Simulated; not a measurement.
# TiBe2: what a guessed cell relaxes into

Where does this trial cell of TiBe2 go when cell and atoms are let free?

Program: an electronic-structure code. Level of theory: DFT PBE, scalar-relativistic, plane waves, PAW. These are calculated values, not measurements.

## 1. The system as given

The structure is tetragonal, space group P4_2/mnm (No. 136). Conventional cell: a = 4.326 Å, b = 4.326 Å, c = 3.025 Å, α = 90.00°, β = 90.00°, γ = 90.00°. Around Ti (site symmetry mmm) lie 6 Be at 1.90 Å. Be (site symmetry m2m) has 3 Ti at 1.90 Å in its first shell of neighbours.

As a file:

```
Ti Be
1.0
     4.32611    0.00000    0.00000
     0.00000    4.32611    0.00000
     0.00000    0.00000    3.02510
Ti Be
2 4
Direct
  0.00000 0.00000 0.00000
  0.50000 0.50000 0.50000
  0.31100 0.31100 0.00000
  0.18900 0.81100 0.50000
  0.68900 0.68900 0.00000
  0.81100 0.18900 0.50000
```

A structure generator made this guess: species swapped into a database cell of IrO2 (P4_2/mnm, No. 136), with Ti on the Ir sites and Be on the O sites. Lengths come from tabulated atomic sizes and are only a guess.

## 2. The guess as it stands, on a coarse mesh

Contents of input.yaml:

```yaml
crystal:
  lattice:
    - [4.32610721, 0.0, 0.0]
    - [0.0, 4.32610721, 0.0]
    - [0.0, 0.0, 3.02510173]
  atoms:
    - { symbol: Ti, position: [0.0, 0.0, 0.0] }
    - { symbol: Ti, position: [0.5, 0.5, 0.5] }
    - { symbol: Be, position: [0.31099999, 0.31099999, 0.0] }
    - { symbol: Be, position: [0.18900001, 0.81099999, 0.5] }
    - { symbol: Be, position: [0.68900001, 0.68900001, 0.0] }
    - { symbol: Be, position: [0.81099999, 0.18900001, 0.5] }
basis:
  ecutwfc: 420
kpoints:
  mp_grid: { grid: [4, 4, 6] }
hamiltonian:
  xc: pbe
scf:
  occupations: { method: gaussian, width: 0.1 }
  lower_state_search: "off"
output:
  forces: true
  stress: true
  eigenvalues: true
```

Launch:

```console
$ dft run input.yaml --threads 1 --pin off --max-ram 2560MiB --backend cpu --events-out ev --progress --plain --runs-dir out
```

The program printed, cut to the lines that bear on the results:

```text
Warning: RAYON_NUM_THREADS=1 ignored (pool sized by the plan → 1); use --threads N
[...]
Pseudopotentials: kind: paw
Pseudopotential: Ti, paw, valence charge 12, recommended cutoff 420 eV (normal), Ti.paw
Pseudopotential: Be, paw, valence charge 2, recommended cutoff 420 eV (normal), Be.paw
Functional definition: PBE
[...]
Crystal: 6 atoms, lattice volume = 56.615 Å³
Basis set: ecut = 420 eV, 1099 PW (Γ), exchange–correlation on 60×60×48 points (8 copies of the dense FFT grid, shifted against one another)
Bands: 22, of which v1, the nominal top of the filled ones, is band 16 counted from 1 (15 counted from 0)
Symmetry: 16 space group operations
Space group: P42/mnm (ITA 136), of the structure as read, at distance tolerance 3.8e-5 Å
[...]
SCF converged after 7 iterations
Free energy (F): -5352.952697 eV
[...]
E sigma→0 (E₀):  -5352.942694 eV
Entropy (-TS):   -0.020007 eV (-3.334 meV/atom)
Fermi energy:    12.053782 eV
[...]
--- Forces (eV/Å), atoms counted from 1 ---
  atom   1  Ti     0.00000000    -0.00000000     0.00000000
  atom   2  Ti    -0.00000000    -0.00000000    -0.00000000
  atom   3  Be     0.29458249     0.29458249     0.00000000
  atom   4  Be    -0.29458249     0.29458249     0.00000000
  atom   5  Be    -0.29458249    -0.29458249    -0.00000000
  atom   6  Be     0.29458249    -0.29458249    -0.00000000
[...]
--- Stress (GPa, compression-positive) ---
       55.075956       0.000000      -0.000000
        0.000000      55.075956      -0.000000
       -0.000000      -0.000000     130.863234
  P = ⅓ Tr σ = 80.3384 GPa (803.384 kbar)
--- Band table (eV; the first three rows and the last of 24) ---
[... band rows left out ...]
[...]
```

Wall time 4 s (1 thread of Arm Neoverse N1, shared host); peak memory 0.32 GiB.

From the probe: pressure 80.3 GPa, largest force 0.42 eV/Å, gap on this mesh none (metal). A cheap, loose relaxation comes first.

(Part 1 of 3 ends here.)
